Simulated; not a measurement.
# SiH2O2F2 (SMILES O[Si](O)(F)F) at 6 levels

Wanted: a comparison of 6 runs (HF/STO-3G, HF/3-21G, HF/def2-SVP, B2PLYP/def2-SVP, CAM-B3LYP/def2-SVP, RPA@PBE0/def2-SVP) of SiH2O2F2. 

The results are computed with an electronic-structure code.

82 further runs of the same task are left out: 82 set aside as unsound or not needed.

## 1. The molecule

SiH2O2F2: 7 atoms, total charge 0, spin state singlet. As SMILES, `O[Si](O)(F)F`. The O1–H6 distance was set to 1.245 Å, away from the relaxed value.

Bond lengths: O1–Si2 1.609 Å, Si2–O3 1.609 Å, Si2–F4 1.583 Å, Si2–F5 1.583 Å, O3–H7 0.957 Å. Angles: O1–Si2–O3 107.3°, O1–Si2–F4 112.2°, O1–Si2–F5 110.1°, O3–Si2–F4 110.1°, O3–Si2–F5 112.2°, F4–Si2–F5 104.9°, Si2–O3–H7 118.9°. A long bond or contact: O1–H6 1.245 Å.

## 2. A single-point energy at HF/STO-3G (run 1)

Input file in.yaml:

```yaml
crystal:
  periodic: [false, false, false]
  atoms:
    - {symbol: O, position_ang: [-0.911137, 0.270272, 0.976979]}
    - {symbol: Si, position_ang: [0.200763, -0.191628, -0.090821]}
    - {symbol: O, position_ang: [1.533063, -0.560128, 0.733179]}
    - {symbol: F, position_ang: [-0.271637, -1.436228, -0.947121]}
    - {symbol: F, position_ang: [0.449863, 0.958272, -1.149621]}
    - {symbol: H, position_ang: [-1.829300, 1.022300, 0.602200]}
    - {symbol: H, position_ang: [2.160763, -1.172028, 0.348479]}
basis:
  gaussian: {orbitals: STO-3G}
hamiltonian: {xc: hf}
accuracy: high
output: {orbitals: {seedname: orbitals}}
```

On the command line:

```console
$ dft run in.yaml --threads 1 --pin off --max-ram 3480MiB --events-out events.jsonl --progress --plain --runs-dir runs
```

Log:

```text
Warning: RAYON_NUM_THREADS=1 ignored (pool sized by the plan → 1); use --threads N
Functional definition: HF
  name "HF"
  exchange = exact_x
  correlation = 0
659 factors; integrals over basis functions are off by at most 5.5e-8 eV
mean field evaluation 1: about -17154.0472 eV, gradient 3.2e1 eV
mean field evaluation 2: about -17154.1331 eV, gradient 3.2e1 eV
mean field evaluation 4: about -17158.1115 eV, gradient 1.8e0 eV
mean field evaluation 8: about -17158.1249 eV, gradient 3.8e-5 eV
mean field -17158.12494377 eV, -630.5494614889 hartree, gradient 2.1e-8 eV, S^2 0.000000; 0 other end points of the search recorded, 0 dependent functions left out
reference -17158.12494377 eV, -630.5494614889 hartree; 25, 25 occupied and 6, 6 virtual orbitals, 659 factors
Total energy: -17158.12494377 eV, -630.5494614889 hartree
```

Run time: 0.22 s. Hardware: 1 thread of Intel Xeon 6975P-C (Granite Rapids), shared host.

## 3. A single-point energy at HF/3-21G (run 2)

Input file input.yaml:

```yaml
crystal:
  periodic: [false, false, false]
  atoms:
    - {symbol: O, position_ang: [-0.911137, 0.270272, 0.976979]}
    - {symbol: Si, position_ang: [0.200763, -0.191628, -0.090821]}
    - {symbol: O, position_ang: [1.533063, -0.560128, 0.733179]}
    - {symbol: F, position_ang: [-0.271637, -1.436228, -0.947121]}
    - {symbol: F, position_ang: [0.449863, 0.958272, -1.149621]}
    - {symbol: H, position_ang: [-1.829300, 1.022300, 0.602200]}
    - {symbol: H, position_ang: [2.160763, -1.172028, 0.348479]}
basis:
  gaussian:
    orbitals: 3-21G.json
hamiltonian:
  xc: hf
accuracy: high
output: {orbitals: {seedname: orbitals}}
```

The basis set 3-21G is read from a file made from the Basis Set Exchange's data (not shown).

On the command line:

```console
$ dft run input.yaml --threads 1 --pin off --max-ram 3480MiB --events-out events.jsonl --progress --plain --runs-dir runs
```

Log:

```text
Warning: RAYON_NUM_THREADS=1 ignored (pool sized by the plan → 1); use --threads N
[... 4 set-up lines as earlier in the session ...]
1132 factors; integrals over basis functions are off by at most 9.8e-9 eV
mean field evaluation 1: about -17287.4195 eV, gradient 4.7e1 eV
mean field evaluation 2: about -17287.6754 eV, gradient 4.8e1 eV
mean field evaluation 4: about -17291.4975 eV, gradient 2.3e0 eV
mean field evaluation 8: about -17291.5427 eV, gradient 2.7e-1 eV
mean field evaluation 16: about -17291.5431 eV, gradient 1.1e-7 eV
mean field -17291.54312458 eV, -635.4524891993 hartree, gradient 2.5e-8 eV, S^2 0.000000; 0 other end points of the search recorded, 0 dependent functions left out
reference -17291.54312458 eV, -635.4524891993 hartree; 25, 25 occupied and 28, 28 virtual orbitals, 1132 factors
Total energy: -17291.54312458 eV, -635.4524891993 hartree
```

It took 0.44 s on 1 thread of Intel Xeon 6975P-C (Granite Rapids), shared host; peak memory 0.13 GiB.

Runs 3 to 4 aren't shown in full; the table further down has their settings and results.

## 4. A single-point energy at CAM-B3LYP/def2-SVP (run 5)

input.yaml: that of step 3 with these lines changed.

```diff
@@ -11,7 +11,6 @@
 basis:
-  gaussian:
-    orbitals: 3-21G.json
-hamiltonian:
-  xc: hf
+  gaussian: {orbitals: def2-SVP}
+hamiltonian: {xc: {name: CAM-B3LYP}}
+output: {orbitals: {seedname: orbitals}}
 accuracy: high
-output: {orbitals: {seedname: orbitals}}
+magnetization: {spin_polarized: false}
```

On the command line:

```console
$ dft run input.yaml --threads 1 --pin off --max-ram 3480MiB --events-out events.jsonl --progress --plain --runs-dir runs
```

Log:

```text
Warning: RAYON_NUM_THREADS=1 ignored (pool sized by the plan → 1); use --threads N
Functional definition: CAM-B3LYP
  name "CAM-B3LYP"
  parameter alpha = 0.19
  parameter beta = 0.46
  parameter omega = 0.33/bohr
  parameter ac = 0.81
  exchange = (1 - alpha - beta)*b88_x + beta*b88_x_sr(omega) + alpha*exact_x + beta*exact_x_lr(omega)
  correlation = (1 - ac)*vwn5_c + ac*lyp_c
1729 factors; integrals over basis functions are off by at most 3.5e-9 eV
345 factors; integrals over basis functions are off by at most 1.9e-9 eV
mean field evaluation 1: about -17422.1924 eV, gradient 7.0e1 eV
mean field evaluation 2: about -17418.4441 eV, gradient 8.5e1 eV
mean field evaluation 4: about -17430.2970 eV, gradient 2.5e0 eV
mean field evaluation 8: about -17430.4493 eV, gradient 2.2e-1 eV
mean field evaluation 16: about -17430.4494 eV, gradient 1.2e-4 eV
mean field -17430.44938591 eV, -640.5572001492 hartree, gradient 2.7e-8 eV, S^2 0.000000; 0 other end points of the search recorded, 0 dependent functions left out
reference -17430.44940255 eV, -640.5572007608 hartree; 25, 25 occupied and 59, 59 virtual orbitals, 1729 factors
Total energy: -17430.44940255 eV, -640.5572007608 hartree
```

Wall time 3.9 s (1 thread of Intel Xeon 6975P-C (Granite Rapids), shared host); peak memory 0.31 GiB.

## 5. A single-point energy at RPA@PBE0/def2-SVP (run 6)

Input file run.yaml:

```yaml
crystal:
  periodic: [false, false, false]
  atoms:
    - symbol: O
      position_ang: [-0.911137, 0.270272, 0.976979]
    - symbol: Si
      position_ang: [0.200763, -0.191628, -0.090821]
    - symbol: O
      position_ang: [1.533063, -0.560128, 0.733179]
    - symbol: F
      position_ang: [-0.271637, -1.436228, -0.947121]
    - symbol: F
      position_ang: [0.449863, 0.958272, -1.149621]
    - symbol: H
      position_ang: [-1.829300, 1.022300, 0.602200]
    - symbol: H
      position_ang: [2.160763, -1.172028, 0.348479]
basis:
  gaussian:
    orbitals: def2-SVP
accuracy: high
hamiltonian:
  xc: pbe0
correlation:
  method: rpa
  frozen_orbitals: {F: 1, H: 0, O: 1, Si: 5}
```

On the command line:

```console
$ dft run run.yaml --threads 1 --pin off --max-ram 3480MiB --events-out events.jsonl --progress --plain --runs-dir runs
```

Log:

```text
Warning: RAYON_NUM_THREADS=1 ignored (pool sized by the plan → 1); use --threads N
Functional definition: PBE0
  name "PBE0"
  parameter a = 0.25
  parameter kappa = 0.804
  parameter beta = 0.06672455060314922
  exchange = (1 - a)*pbe_x(kappa = kappa, mu = beta*pi^2/3) + a*exact_x
  correlation = pbe_c(beta = beta)
1729 factors; integrals over basis functions are off by at most 3.5e-9 eV
mean field evaluation 1: about -17411.4915 eV, gradient 7.0e1 eV
mean field evaluation 2: about -17411.6159 eV, gradient 7.0e1 eV
mean field evaluation 4: about -17419.6864 eV, gradient 1.0e1 eV
mean field evaluation 8: about -17419.8867 eV, gradient 4.8e-1 eV
mean field evaluation 16: about -17419.8871 eV, gradient 1.3e-4 eV
mean field -17419.88706874 eV, -640.1690421526 hartree, gradient 4.3e-8 eV, S^2 0.000000; 0 other end points of the search recorded, 0 dependent functions left out
9 core orbitals not correlated: weight in the atoms' cores, before any rotation towards them, 1.000 or more for the frozen orbitals, at most 0.000 for the correlated occupied ones
reference -17374.02904575 eV, -638.4837908914 hartree; 16, 16 occupied and 59, 59 virtual orbitals, 1729 factors
Total energy: -17404.51619041 eV, -639.6041727930 hartree
```

Wall time 6.9 s (1 thread of Intel Xeon 6975P-C (Granite Rapids), shared host); peak memory 0.28 GiB.

## 6. All runs side by side

```csv
run,level,frozen core orbitals,energy (Eh),HOMO energy (eV),LUMO energy (eV),HOMO–LUMO gap (eV),wall time
1,HF/STO-3G,–,-630.549461,-10.26,9.59,19.84,0.22 s
2,HF/3-21G,–,-635.452489,-14.25,3.61,17.86,0.44 s
3,HF/def2-SVP,–,-638.508037,-14.53,2.71,17.24,1.4 s
4,B2PLYP/def2-SVP,9,-640.245265,-11.43,0.37,11.80,5.4 s
5,CAM-B3LYP/def2-SVP,–,-640.557201,-11.06,0.15,11.21,3.9 s
6,RPA@PBE0/def2-SVP,9,-639.604173,–,–,–,6.9 s
```

## 7. Results

| quantity | value |
| --- | --- |
| run 6: total energy | -639.60417 Eh |
| run 6: RPA correlation energy (valence) | -1120.4 mEh |

In words: Over runs 1, 2, 3, 4, 5 the HOMO–LUMO gap runs from 11.21 eV (CAM-B3LYP/def2-SVP) to 19.84 eV (HF/STO-3G). The two ends differ in method and basis. Totals of different functionals can't be ranked against each other. In run 1 the basis is minimal, so the values are rough. All runs together took 18 s, the longest 6.9 s.
